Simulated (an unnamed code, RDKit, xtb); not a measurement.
**C2H11B3NP: which of the isomers drawn lies lowest?**

Which of a sample of isomers of C2H11B3NP is the most stable in the gas at 298.15 K, and what are its properties? The sample is small against all isomers, and the most stable one of this formula need not be in it.

Plan: many cheap relaxations first (GFN2-xTB), then density-functional screening, relaxation at PBE0-D3(BJ)/def2-SVP, vibrations (at GFN2-xTB) and a final energy. The numbers are computed, not measured.

## 1. Candidates

Isomers were taken from a list of plausible structures; this is a sample, not all of them. That gives 5 candidates.

```tsv
label	SMILES	spin
c324	B[P@](BN)B(C)C	singlet
c373	B[P@H]BNB(C)C	singlet
c401	BB(P)CNBC	singlet
c596	B[P@H]BNBCC	singlet
c856	BNB[P@H]B(C)C	singlet
```

Candidates are built by distance geometry, with a force field where one applies, in up to four conformers (letters a to d).

## 2. Search with GFN2-xTB

All 20 starts are relaxed the same way. One of them, c324d (taken from a list of plausible isomers, embedded by distance geometry and UFF), in full:

Contents of start.xyz:

```xyz
18
c324d
C      1.257861    -0.422778     0.257776
C      0.806242     1.900149     1.737192
B     -1.851290    -0.008067    -0.874762
B      0.136315     1.343567    -2.369225
B      0.477568     0.972237     0.450967
N     -0.565319     1.356863    -3.750610
P     -0.884231     1.605251    -0.765619
H     -2.226531    -0.544170     0.171199
H     -2.487750    -0.207656    -1.790831
H      1.324693     1.308748    -2.371688
H     -1.545549     1.516162    -3.605465
H     -0.161776     2.229814    -4.226317
H      0.895254    -0.909975    -0.688009
H      1.069419    -1.063603     1.136567
H      2.380178    -0.253327     0.130425
H      1.208113     2.858030     1.410904
H     -0.043711     2.029990     2.377353
H      1.661782     1.380417     2.357670
```

Command:

```
$ xtb start.xyz --gfn 2 --opt
```

What it wrote, cut to the lines that bear on the results:

```text
* xtb version 6.7.1
[...]
          :  # basis functions                  45          :
[...]
          :  # electrons                        38          :
[...]
          :  Hamiltonian                  GFN2-xTB          :
[...]
          :  net charge                          0          :
          :  unpaired electrons                  0          :
[...]
   *** convergence criteria satisfied after 13 iterations ***
[...]
   *** GEOMETRY OPTIMIZATION CONVERGED AFTER 57 ITERATIONS ***
[...]
   *** convergence criteria satisfied after 3 iterations ***
[...]
         ::                     SUMMARY                     ::
         :::::::::::::::::::::::::::::::::::::::::::::::::::::
         :: total energy             -19.044037158923 Eh    ::
         :: gradient norm              0.000891752055 Eh/a0 ::
         :: HOMO-LUMO gap              2.698455622883 eV    ::
         ::.................................................::
         :: SCC energy               -19.303837241243 Eh    ::
         :: -> isotropic ES            0.074534162727 Eh    ::
         :: -> anisotropic ES          0.009546537974 Eh    ::
         :: -> anisotropic XC          0.007076506309 Eh    ::
         :: -> dispersion             -0.011733851104 Eh    ::
         :: repulsion energy           0.259800082320 Eh    ::
         :: add. restraining           0.000000000000 Eh    ::
         :: total charge               0.000000000000 e     ::
         :::::::::::::::::::::::::::::::::::::::::::::::::::::
[...]
        19        2.0000           -0.3378235              -9.1926 (HOMO)
        20                         -0.2386571              -6.4942 (LUMO)
[...]
     #   Z          covCN         q      C6AA      α(0)
     1   6 C        3.684    -0.193    24.533     7.092
     2   6 C        3.686    -0.194    24.532     7.091
     3   5 B        2.834     0.194    18.335     7.151
     4   5 B        2.734     0.232    17.914     7.089
     5   5 B        2.753     0.226    17.956     7.091
     6   7 N        2.593    -0.322    28.301     7.901
     7  15 P        2.927    -0.127   166.064    23.153
     8   1 H        0.939    -0.111     5.969     3.820
     9   1 H        0.937    -0.122     6.398     3.955
    10   1 H        0.938    -0.108     5.862     3.785
    11   1 H        0.860     0.166     1.297     1.784
    12   1 H        0.860     0.159     1.341     1.814
    13   1 H        0.925     0.026     2.646     2.544
    14   1 H        0.924     0.039     2.459     2.452
[...]
molecular dipole:
                 x           y           z       tot (Debye)
 q only:        0.058       0.110      -0.679
   full:       -0.031       0.132      -0.765       1.975
molecular quadrupole (traceless):
[...]
          | TOTAL ENERGY              -19.044037158923 Eh   |
          | GRADIENT NORM               0.000891752055 Eh/α |
          | HOMO-LUMO GAP               2.698455622883 eV   |
           -------------------------------------------------
[...]
```

## 3. Distinct minima at GFN2-xTB


```tsv
label	start	SMILES after	spin	energy (kcal/mol)
c596c	drawn	B[P@H]BNBCC	singlet	0.0
c856c	drawn	BNB[P@H]B(C)C	singlet	0.8
c856a	drawn	BNB[P@H]B(C)C	singlet	0.9
c373d	drawn	B[P@H]BNB(C)C	singlet	1.1
c373b	drawn	B[P@H]BNB(C)C	singlet	1.3
c596a	drawn	B[P@H]BNBCC	singlet	1.7
c596b	drawn	B[P@H]BNBCC	singlet	2.1
c856d	drawn	BNB[P@H]B(C)C	singlet	2.1
c856b	drawn	BNB[P@H]B(C)C	singlet	2.2
c324d	drawn	BP(BN)B(C)C	singlet	17.7
c324b	drawn	BP(BN)B(C)C	singlet	18.2
c401d	drawn	BB(P)CNBC	singlet	40.3
c401b	drawn	BB(P)CNBC	singlet	41.2
c401a	drawn	BB(P)CNBC	singlet	42.6
```

## 4. Screening with a density functional

A choice of the minima (the low ones first, few conformers of a pattern, up to a cap) and the lowest that fell apart get a single point at r2SCAN-D4/def2-SVP on the tight-binding geometry, and one at HF/STO-3G for comparison. The lowest singlets are also tried as triplets at the same geometry (label ending in t). Within 30 kcal/mol but not screened, among others: c596b, c856d, c856b. The first, c596c:

Contents of input.yaml:

```yaml
crystal:
  periodic: [false, false, false]
  atoms:
    - symbol: C
      position_ang: [-0.605534, -2.788110, -1.618662]
    - symbol: C
      position_ang: [0.764579, -3.469639, -1.761601]
    - symbol: B
      position_ang: [1.628308, 0.846844, 2.520545]
    - symbol: B
      position_ang: [0.428175, -0.135222, -0.183377]
    - symbol: B
      position_ang: [-0.863037, -2.360412, -0.111456]
    - symbol: "N"
      position_ang: [-0.339895, -1.159276, 0.418143]
    - symbol: P
      position_ang: [1.022012, 1.266051, 0.874115]
    - symbol: H
      position_ang: [2.512628, 1.444979, 2.996175]
    - symbol: H
      position_ang: [1.062314, 0.031015, 3.144286]
    - symbol: H
      position_ang: [1.963947, 1.982084, 0.171933]
    - symbol: H
      position_ang: [0.651608, -0.139932, -1.330010]
    - symbol: H
      position_ang: [-0.516904, -1.021551, 1.406517]
    - symbol: H
      position_ang: [-1.458561, -3.063425, 0.619033]
    - symbol: H
      position_ang: [-0.626826, -1.931646, -2.293585]
    - symbol: H
      position_ang: [-1.367270, -3.488124, -1.968121]
    - symbol: H
      position_ang: [0.939741, -3.771872, -2.792174]
    - symbol: H
      position_ang: [1.558690, -2.790140, -1.460565]
    - symbol: H
      position_ang: [0.816879, -4.355524, -1.132177]
basis:
  gaussian: {orbitals: def2-SVP}
scf: {lower_state_search: "off"}
hamiltonian: {xc: {name: r2SCAN}, dispersion: d4}
```

Command:

```
$ dft run input.yaml --threads 4 --pin off --max-ram 7830MiB --events-out events.jsonl --progress --plain --runs-dir runs
```

What it wrote, cut to the lines that bear on the results:

```text
Warning: RAYON_NUM_THREADS=4 ignored (pool sized by the plan → 4); use --threads N
Functional definition: r2SCAN
  name "r2SCAN"
[...]
1795 factors; their error is unknown
[...]
mean field -15051.01627623 eV, -553.1146462062 hartree, gradient 3.4e-6 eV, S^2 0.000000; 0 other end points of the search recorded, 0 dependent functions left out
reference -15051.01629018 eV, -553.1146467187 hartree; 30, 30 occupied and 127, 127 virtual orbitals, 1795 factors
Total energy: -15051.12498273 eV, -553.1186410965 hartree
Checks for a lower state left out: stability, starts, cluster_reference, orbital_swaps, neighbouring_geometries, increment
```

It took 1.4 s on 4 threads of Intel Xeon 6975P-C (Granite Rapids), shared host; peak memory 0.22 GiB.

Relative energies in kcal/mol, each column from its lowest structure that stays in one piece:

```tsv
label	SMILES	spin	GFN2-xTB	HF/STO-3G	r2SCAN-D4/def2-SVP
c856c	BNB[P@H]B(C)C	singlet	0.8	0.0	0.0
c856a	BNB[P@H]B(C)C	singlet	0.9	1.0	0.3
c373b	B[P@H]BNB(C)C	singlet	1.3	4.4	0.6
c373d	B[P@H]BNB(C)C	singlet	1.1	3.7	2.0
c324d	BP(BN)B(C)C	singlet	17.7	20.8	10.0
c324b	BP(BN)B(C)C	singlet	18.2	21.8	10.6
c596c	B[P@H]BNBCC	singlet	0.0	12.8	14.5
c596a	B[P@H]BNBCC	singlet	1.7	15.7	17.3
c373bt	B[P@H]BNB(C)C	triplet	–	–	81.9
c856ct	BNB[P@H]B(C)C	triplet	–	–	96.0
```

Measured from c856c, GFN2-xTB misplaces c596a by 16 kcal/mol against r2SCAN-D4/def2-SVP, so minima dropped on its energies alone could hide the lowest isomer.

## 5. Refinement at PBE0-D3(BJ)/def2-SVP

4 candidates are relaxed at PBE0-D3(BJ)/def2-SVP (chosen among the lowest in one piece, one conformer a pattern). The first, c856c:

Contents of input.yaml:

```yaml
crystal:
  periodic: [false, false, false]
  atoms:
    - {symbol: C, position_ang: [-0.675265, 0.278075, -2.023997]}
    - {symbol: C, position_ang: [-1.627763, 2.483964, -0.703968]}
    - {symbol: B, position_ang: [-1.584307, -0.708428, 4.323596]}
    - {symbol: B, position_ang: [-0.887702, 0.623382, 2.274466]}
    - {symbol: B, position_ang: [-0.772604, 1.156047, -0.710300]}
    - {symbol: N, position_ang: [-0.843390, -0.490682, 3.151113]}
    - {symbol: P, position_ang: [0.211302, 0.684172, 0.784435]}
    - {symbol: H, position_ang: [-1.418766, -1.696743, 4.930608]}
    - {symbol: H, position_ang: [-2.355154, 0.101845, 4.663567]}
    - {symbol: H, position_ang: [-0.193429, -1.223597, 2.891421]}
    - {symbol: H, position_ang: [-1.578179, 1.531022, 2.535018]}
    - {symbol: H, position_ang: [0.582067, -0.633598, 0.568307]}
    - {symbol: H, position_ang: [0.334875, -0.089086, -2.202439]}
    - {symbol: H, position_ang: [-1.004981, 0.801369, -2.919359]}
    - {symbol: H, position_ang: [-1.305425, -0.607794, -1.927673]}
    - {symbol: H, position_ang: [-1.697227, 2.959395, 0.272406]}
    - {symbol: H, position_ang: [-1.194417, 3.213356, -1.389012]}
    - {symbol: H, position_ang: [-2.641742, 2.306191, -1.060444]}
basis:
  gaussian: {orbitals: def2-SVP}
hamiltonian: {xc: pbe0, dispersion: d3bj}
scf: {lower_state_search: "off"}
relax: {f_tol: 0.006}
```

Command:

```
$ dft run input.yaml --threads 4 --pin off --max-ram 7830MiB --events-out events.jsonl --progress --plain --runs-dir runs
```

What it wrote, cut to the lines that bear on the results:

```text
Warning: RAYON_NUM_THREADS=4 ignored (pool sized by the plan → 4); use --threads N
[...]
Functional definition: PBE0
  name "PBE0"
[...]
1762 factors; integrals over basis functions are off by at most 3.7e-4 eV
[...]
mean field -15045.22170349 eV, -552.9016995856 hartree, gradient 5.0e-6 eV, S^2 0.000000; 0 other end points of the search recorded, 0 dependent functions left out
[...]
reference -15045.22174011 eV, -552.9017009313 hartree; 30, 30 occupied and 127, 127 virtual orbitals, 1762 factors
relax step   1: F+E_penalty+E_count = -15045.59460789 eV  Δ(F+E_penalty+E_count) = +0.000e0 eV  max|allowed force component| = 9.074e-1 eV/Å  Δτ_max = 0.0000 Å  (16 SCF iters, accepted)
[...]
relax step   5: F+E_penalty+E_count = -15045.74195663 eV  Δ(F+E_penalty+E_count) = +3.070e-3 eV  max|allowed force component| = 2.367e-1 eV/Å  Δτ_max = 0.2000 Å  (19 SCF iters, rejected (line search))
[...]
Atom 9 at    -0.170121    -1.302937     3.067613 Å, force     0.000396    -0.000474     0.000392 eV/Å
Atom 10 at    -1.638240     1.429668     2.468966 Å, force    -0.000700    -0.000481    -0.000534 eV/Å
Atom 11 at     0.650177    -0.777170     0.483939 Å, force    -0.000136     0.000258    -0.000190 eV/Å
Atom 12 at     0.278834    -0.263761    -2.230001 Å, force    -0.000590     0.000619     0.000403 eV/Å
Atom 13 at    -0.587386     1.101003    -3.008947 Å, force    -0.000270    -0.000707     0.000988 eV/Å
Atom 14 at    -1.491751    -0.243548    -2.314593 Å, force     0.000888     0.000651     0.000420 eV/Å
Atom 15 at    -1.899800     2.755724     0.355502 Å, force    -0.000029     0.000084    -0.000880 eV/Å
Atom 16 at    -1.236095     3.212830    -1.233647 Å, force     0.000169    -0.000744     0.000875 eV/Å
Atom 17 at    -2.678803     2.210717    -1.161379 Å, force     0.000504     0.000099     0.000160 eV/Å
Dipole moment:     0.062538    -0.204743    -0.283809 e Å
Checks for a lower state left out: stability, starts, cluster_reference, orbital_swaps, neighbouring_geometries, increment
```

Wall time 38 s (4 threads of Intel Xeon 6975P-C (Granite Rapids), shared host); peak memory 0.43 GiB.

Energy change by step (eV): 0.0000, -0.1283, -0.1468, -0.1504, -0.1473, -0.1555, -0.1561, -0.1573, -0.1579, -0.1586, -0.1589, -0.1591, -0.1593, -0.1594, -0.1592, -0.1594, -0.1594.

After the run. Some bond lengths: C1–B5 1.572 Å, C2–B5 1.571 Å, B3–N6 1.415 Å, B4–N6 1.428 Å, B4–P7 1.877 Å, B5–P7 1.882 Å, B3–H8 1.209 Å, B3–H9 1.207 Å, N6–H10 1.016 Å, B4–H11 1.206 Å, P7–H12 1.421 Å, C1–H13 1.100 Å, C1–H14 1.102 Å, C1–H15 1.107 Å, C2–H16 1.098 Å, C2–H17 1.105 Å. Some angles: C1–B5–C2 120.9°, C1–B5–P7 119.8°, C2–B5–P7 119.2°, B3–N6–B4 125.9°, N6–B4–P7 123.1°, B4–P7–B5 112.3°, B5–C1–H13 115.4°, B5–C1–H14 112.1°, B5–C1–H15 106.7°, B5–C2–H16 116.0°.

## 6. Ranking at PBE0-D3(BJ)/def2-SVP

```tsv
label	spin	r2SCAN-D4/def2-SVP (kcal/mol)	PBE0-D3(BJ)/def2-SVP, relaxed (kcal/mol)	time
c856c	singlet	0.0	0.0	38 s
c373b	singlet	0.6	0.8	47 s
c324d	singlet	10.0	10.1	20 s
c596c	singlet	14.5	13.4	73 s
```

c856c: Some bond lengths: C1–B5 1.572 Å, C2–B5 1.571 Å, B3–N6 1.415 Å, B4–N6 1.428 Å, B4–P7 1.877 Å, B5–P7 1.882 Å, B3–H8 1.209 Å, B3–H9 1.207 Å, N6–H10 1.016 Å, B4–H11 1.206 Å, P7–H12 1.421 Å, C1–H13 1.100 Å, C1–H14 1.102 Å, C1–H15 1.107 Å, C2–H16 1.098 Å, C2–H17 1.105 Å. Some angles: C1–B5–C2 120.9°, C1–B5–P7 119.8°, C2–B5–P7 119.2°, B3–N6–B4 125.9°, N6–B4–P7 123.1°, B4–P7–B5 112.3°, B5–C1–H13 115.4°, B5–C1–H14 112.1°, B5–C1–H15 106.7°, B5–C2–H16 116.0°.

c373b: Some bond lengths: C1–B5 1.576 Å, C2–B5 1.576 Å, B4–N6 1.417 Å, B5–N6 1.439 Å, B3–P7 1.815 Å, B4–P7 1.869 Å, B3–H8 1.205 Å, B3–H9 1.205 Å, P7–H10 1.407 Å, B4–H11 1.209 Å, N6–H12 1.017 Å, C1–H13 1.103 Å, C1–H14 1.099 Å, C1–H15 1.103 Å, C2–H16 1.104 Å, C2–H17 1.101 Å. Some angles: C1–B5–C2 120.3°, C1–B5–N6 121.4°, C2–B5–N6 118.3°, B4–N6–B5 134.8°, N6–B4–P7 130.4°, B3–P7–B4 120.4°, B5–C1–H13 111.3°, B5–C1–H14 112.5°, B5–C1–H15 110.8°, B5–C2–H16 109.7°.

c324d: Some bond lengths: C1–B5 1.571 Å, C2–B5 1.570 Å, B4–N6 1.388 Å, B3–P7 1.830 Å, B4–P7 1.902 Å, B5–P7 1.884 Å, B3–H8 1.206 Å, B3–H9 1.210 Å, B4–H10 1.208 Å, N6–H11 1.013 Å, N6–H12 1.011 Å, C1–H13 1.099 Å, C1–H14 1.107 Å, C1–H15 1.102 Å, C2–H16 1.106 Å, C2–H17 1.098 Å. Some angles: C1–B5–C2 120.7°, C1–B5–P7 119.9°, C2–B5–P7 119.4°, N6–B4–P7 120.8°, B3–P7–B4 118.6°, B3–P7–B5 121.3°, B4–P7–B5 120.1°, B5–C1–H13 115.6°, B5–C1–H14 106.9°, B5–C1–H15 111.6°.

c596c: Some bond lengths: C1–C2 1.527 Å, C1–B5 1.568 Å, B4–N6 1.417 Å, B5–N6 1.431 Å, B3–P7 1.817 Å, B4–P7 1.879 Å, B3–H8 1.204 Å, B3–H9 1.208 Å, P7–H10 1.408 Å, B4–H11 1.204 Å, N6–H12 1.017 Å, B5–H13 1.215 Å, C1–H14 1.102 Å, C1–H15 1.110 Å, C2–H16 1.101 Å, C2–H17 1.102 Å. Some angles: C2–C1–B5 114.5°, C1–B5–N6 124.6°, B4–N6–B5 128.7°, N6–B4–P7 120.7°, B3–P7–B4 123.4°, C1–C2–H16 112.0°, C1–C2–H17 111.5°, C1–C2–H18 111.4°, C2–C1–H14 111.0°, C2–C1–H15 108.9°.

## 7. Harmonic analysis of the finalists

The lowest few in one piece go on as finalists (c596c drops out). In this search the thermal terms come from GFN2-xTB at its own nearest minimum. The first, c856c:

Contents of start.xyz:

```xyz
18
c856c
C     -0.599817     0.393841    -2.163371
C     -1.710797     2.393056    -0.663885
B     -1.542183    -0.597169     4.462200
B     -0.896127     0.499261     2.272503
B     -0.793041     1.123351    -0.784120
N     -0.807804    -0.534098     3.254152
P      0.165759     0.536436     0.725196
H     -1.379260    -1.539512     5.202565
H     -2.315650     0.291198     4.725052
H     -0.170121    -1.302937     3.067613
H     -1.638240     1.429668     2.468966
H      0.650177    -0.777170     0.483939
H      0.278834    -0.263761    -2.230001
H     -0.587386     1.101003    -3.008947
H     -1.491751    -0.243548    -2.314593
H     -1.899800     2.755724     0.355502
H     -1.236095     3.212830    -1.233647
H     -2.678803     2.210717    -1.161379
```

Command:

```
$ xtb start.xyz --gfn 2 --ohess tight
```

What it wrote, cut to the lines that bear on the results:

```text
* xtb version 6.7.1
[...]
          :  # basis functions                  45          :
[...]
          :  # electrons                        38          :
[...]
          :  Hamiltonian                  GFN2-xTB          :
[...]
          :  net charge                          0          :
          :  unpaired electrons                  0          :
[...]
   *** convergence criteria satisfied after 14 iterations ***
[...]
   *** GEOMETRY OPTIMIZATION CONVERGED AFTER 19 ITERATIONS ***
[...]
   *** convergence criteria satisfied after 3 iterations ***
[...]
         ::                     SUMMARY                     ::
         :::::::::::::::::::::::::::::::::::::::::::::::::::::
         :: total energy             -19.070978168504 Eh    ::
         :: gradient norm              0.000153999255 Eh/a0 ::
         :: HOMO-LUMO gap              3.024979845333 eV    ::
         ::.................................................::
         :: SCC energy               -19.319353797220 Eh    ::
         :: -> isotropic ES            0.071376041582 Eh    ::
         :: -> anisotropic ES          0.009865168203 Eh    ::
         :: -> anisotropic XC          0.006950722445 Eh    ::
         :: -> dispersion             -0.011085986753 Eh    ::
         :: repulsion energy           0.248375628716 Eh    ::
         :: add. restraining           0.000000000000 Eh    ::
         :: total charge               0.000000000000 e     ::
         :::::::::::::::::::::::::::::::::::::::::::::::::::::
[...]
        19        2.0000           -0.3564838              -9.7004 (HOMO)
        20                         -0.2453182              -6.6754 (LUMO)
[...]
molecular dipole:
                 x           y           z       tot (Debye)
 q only:        0.092      -0.208      -0.274
   full:       -0.001      -0.444      -0.447       1.601
molecular quadrupole (traceless):
[...]
          | TOTAL ENERGY              -19.070978168504 Eh   |
          | TOTAL ENTHALPY            -18.921359435900 Eh   |
          | TOTAL FREE ENERGY         -18.970421109937 Eh   |
          | GRADIENT NORM               0.000154109556 Eh/α |
[...]
```

## 8. Zero-point energy and free-energy terms

As xtb prints them, at 298.15 K, with its own treatment of low modes:

```tsv
label	SMILES	spin	lowest mode (cm⁻¹)	zero-point (kcal/mol)	G − E (kcal/mol)
c856c	BNB[P@H]B(C)C	singlet	39	86.2	63.1
c373b	BPBNB(C)C	singlet	44	86.3	63.7
c324d	BP(BN)B(C)C	singlet	43	87.2	63.9
```

## 9. Energies at the top level

Each finalist gets a single point at CCSD(T)/def2-SVP + MP2/def2-TZVPP - MP2/def2-SVP.

c856c, CCSD(T)/def2-SVP:

Contents of input.yaml:

```yaml
crystal:
  periodic: [false, false, false]
  atoms:
    - symbol: C
      position_ang: [-0.599817, 0.393841, -2.163371]
    - symbol: C
      position_ang: [-1.710797, 2.393056, -0.663885]
    - symbol: B
      position_ang: [-1.542183, -0.597169, 4.462200]
    - symbol: B
      position_ang: [-0.896127, 0.499261, 2.272503]
    - symbol: B
      position_ang: [-0.793041, 1.123351, -0.784120]
    - symbol: N
      position_ang: [-0.807804, -0.534098, 3.254152]
    - symbol: P
      position_ang: [0.165759, 0.536436, 0.725196]
    - symbol: H
      position_ang: [-1.379260, -1.539512, 5.202565]
    - symbol: H
      position_ang: [-2.315650, 0.291198, 4.725052]
    - symbol: H
      position_ang: [-0.170121, -1.302937, 3.067613]
    - symbol: H
      position_ang: [-1.638240, 1.429668, 2.468966]
    - symbol: H
      position_ang: [0.650177, -0.777170, 0.483939]
    - symbol: H
      position_ang: [0.278834, -0.263761, -2.230001]
    - symbol: H
      position_ang: [-0.587386, 1.101003, -3.008947]
    - symbol: H
      position_ang: [-1.491751, -0.243548, -2.314593]
    - symbol: H
      position_ang: [-1.899800, 2.755724, 0.355502]
    - symbol: H
      position_ang: [-1.236095, 3.212830, -1.233647]
    - symbol: H
      position_ang: [-2.678803, 2.210717, -1.161379]
basis:
  gaussian:
    orbitals: def2-SVP
correlation:
  method: ccsd_t
  frozen_orbitals: {H: 0, B: 1, C: 1, "N": 1, P: 5}
```

Command:

```
$ dft run input.yaml --threads 4 --pin off --max-ram 7830MiB --events-out events.jsonl --progress --plain --runs-dir runs
```

What it wrote, cut to the lines that bear on the results:

```text
Warning: RAYON_NUM_THREADS=4 ignored (pool sized by the plan → 4); use --threads N
Functional definition: HF
  name "HF"
[...]
1598 factors; integrals over basis functions are off by at most 1.2e-3 eV
[...]
mean field -14999.28043917 eV, -551.2133892621 hartree, gradient 4.2e-6 eV, S^2 0.000000; 0 other end points of the search recorded, 0 dependent functions left out
11 core orbitals not correlated: weight in the atoms' cores, before any rotation towards them, 1.000 or more for the frozen orbitals, at most 0.000 for the correlated occupied ones
reference -14999.28043917 eV, -551.2133892621 hartree; 19, 19 occupied and 127, 127 virtual orbitals, 1598 factors
second order -22.50226175 eV of doubles, -0.00000000 eV of singles
cycle   1  -24.10267320 eV  change    -1.6e0 eV  update   1.1e-1
[...]
cycle   9  -24.90648107 eV  change   -2.2e-5 eV  update   4.0e-5
perturbative correction -0.80734469 eV, -0.0296693701 hartree
Total energy: -15024.99426493 eV, -552.1583549291 hartree
```

Wall time 10 s (4 threads of Intel Xeon 6975P-C (Granite Rapids), shared host); peak memory 1.6 GiB.

[end of part 1 of 2]
